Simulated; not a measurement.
**C7H8 (toluene): PBE/6-31G(d) (spherical functions)**

What is the electronic atomisation energy of C7H8 (toluene) at PBE/6-31G* (spherical functions)? 

The results are computed with an electronic-structure code.

23 further runs of the same task are left out: 23 set aside as unsound or not needed. Runs told in other sessions of the task aren't counted.

## (1) The molecule

C7H8: 15 atoms, total charge 0, spin state singlet. As SMILES, `Cc1ccccc1`. The coordinates come from a PBE0-D4/def2-TZVP relaxation.

Bond lengths: C1–C2 1.498 Å, C2–C3 1.392 Å, C3–C4 1.386 Å, C4–C5 1.387 Å, C5–C6 1.387 Å, C2–C7 1.392 Å, C6–C7 1.386 Å, C1–H8 1.092 Å, C1–H9 1.095 Å, C1–H10 1.092 Å, C3–H11 1.085 Å, C4–H12 1.084 Å, C5–H13 1.084 Å, C6–H14 1.084 Å, C7–H15 1.085 Å. Some angles: C1–C2–C3 120.9°, C1–C2–C7 120.9°, C3–C2–C7 118.2°, C2–C3–C4 121.0°, C3–C4–C5 120.2°, C4–C5–C6 119.4°, C5–C6–C7 120.2°, C2–C7–C6 121.0°, C2–C1–H8 111.4°, C2–C1–H9 110.9°.

## (2) A single-point energy at PBE/6-31G(d) (spherical functions)

Input file molecule.yaml:

```yaml
crystal:
  periodic: [false, false, false]
  atoms:
    - {symbol: C, position_ang: [-0.457970, -0.224990, 2.156180]}
    - {symbol: C, position_ang: [-0.161380, -0.081260, 0.694530]}
    - {symbol: C, position_ang: [0.613210, -1.024790, 0.026050]}
    - {symbol: C, position_ang: [0.913760, -0.878850, -1.319550]}
    - {symbol: C, position_ang: [0.440750, 0.217790, -2.024210]}
    - {symbol: C, position_ang: [-0.335760, 1.163480, -1.371560]}
    - {symbol: C, position_ang: [-0.633070, 1.012320, -0.025970]}
    - {symbol: H, position_ang: [-0.475390, -1.273890, 2.457720]}
    - {symbol: H, position_ang: [0.304550, 0.276480, 2.760520]}
    - {symbol: H, position_ang: [-1.421240, 0.219820, 2.412760]}
    - {symbol: H, position_ang: [0.984260, -1.888440, 0.568920]}
    - {symbol: H, position_ang: [1.517110, -1.627560, -1.820660]}
    - {symbol: H, position_ang: [0.671940, 0.332420, -3.076920]}
    - {symbol: H, position_ang: [-0.715780, 2.022180, -1.913700]}
    - {symbol: H, position_ang: [-1.244980, 1.755280, 0.475910]}
basis:
  gaussian:
    orbitals: 6-31G_st_-spherical.json
hamiltonian:
  xc: {name: PBE}
accuracy: high
output: {orbitals: {seedname: orbitals}}
```

The basis set 6-31G* is read from a file made from the Basis Set Exchange's data (not shown).

Run with:

```sh
$ dft run molecule.yaml --threads 1 --pin off --max-ram 3480MiB --events-out events.jsonl --progress --plain --runs-dir runs
```

The log of the run:

```text
Warning: RAYON_NUM_THREADS=1 ignored (pool sized by the plan → 1); use --threads N
Functional definition: PBE
  name "PBE"
  parameter kappa = 0.804
  parameter beta = 0.06672455060314922
  exchange = pbe_x(kappa = kappa, mu = beta*pi^2/3)
  correlation = pbe_c(beta = beta)
2889 factors; integrals over basis functions are off by at most 3.5e-9 eV
mean field evaluation 1: about -7368.1146 eV, gradient 6.5e1 eV
mean field evaluation 2: about -7359.8990 eV, gradient 8.5e1 eV
mean field evaluation 4: about -7379.3635 eV, gradient 4.9e0 eV
mean field evaluation 8: about -7379.3987 eV, gradient 1.7e-1 eV
mean field evaluation 16: about -7379.3988 eV, gradient 1.9e-4 eV
mean field -7379.39882536 eV, -271.1879048958 hartree, gradient 4.4e-8 eV, S^2 0.000000; 0 other end points of the search recorded, 0 dependent functions left out
reference -7379.39882814 eV, -271.1879049979 hartree; 25, 25 occupied and 89, 89 virtual orbitals, 2889 factors
Total energy: -7379.39882814 eV, -271.1879049979 hartree
```

Run time: 15 s. Hardware: 1 thread of Arm Neoverse V1, shared host; peak memory 0.39 GiB.

## (3) The C atom at the same level

Input file job.yaml:

```yaml
crystal:
  periodic: [false, false, false]
  atoms:
    - {symbol: C, position_ang: [0.000000, 0.000000, 0.000000]}
basis:
  gaussian: {orbitals: 6-31G_st_-spherical.json}
magnetization: {spin_polarized: true, initial_magnetization: 2}
hamiltonian: {xc: pbe}
accuracy: high
```

The basis set 6-31G* is read from a file made from the Basis Set Exchange's data (not shown).

Run the same way, it converges to -37.78132 Eh (log not shown).

## (4) The H atom at the same level

Input file molecule.yaml:

```yaml
crystal:
  periodic: [false, false, false]
  atoms:
    - {symbol: H, position_ang: [0.000000, 0.000000, 0.000000]}
basis:
  gaussian:
    orbitals: "6-31G*"
accuracy: high
magnetization:
  spin_polarized: true
  initial_magnetization: 1
hamiltonian:
  xc: pbe
```

Run the same way, it converges to -0.49743 Eh (log not shown).

## (5) Summary of results

At PBE/6-31G* (spherical functions):

```
                     quantity          value
       molecule: total energy  -271.18790 Eh
        molecule: HOMO energy       -5.66 eV
        molecule: LUMO energy       -0.58 eV
      molecule: HOMO–LUMO gap        5.08 eV
         C atom: total energy   -37.78132 Eh
                 C atom: ⟨S²⟩          2.001
         H atom: total energy    -0.49743 Eh
                 H atom: ⟨S²⟩          0.750
electronic atomisation energy      74.538 eV
```

What this shows: Taking the molecule apart into free atoms costs 74.54 eV (1719 kcal/mol), before zero-point energy and without spin-orbit coupling.
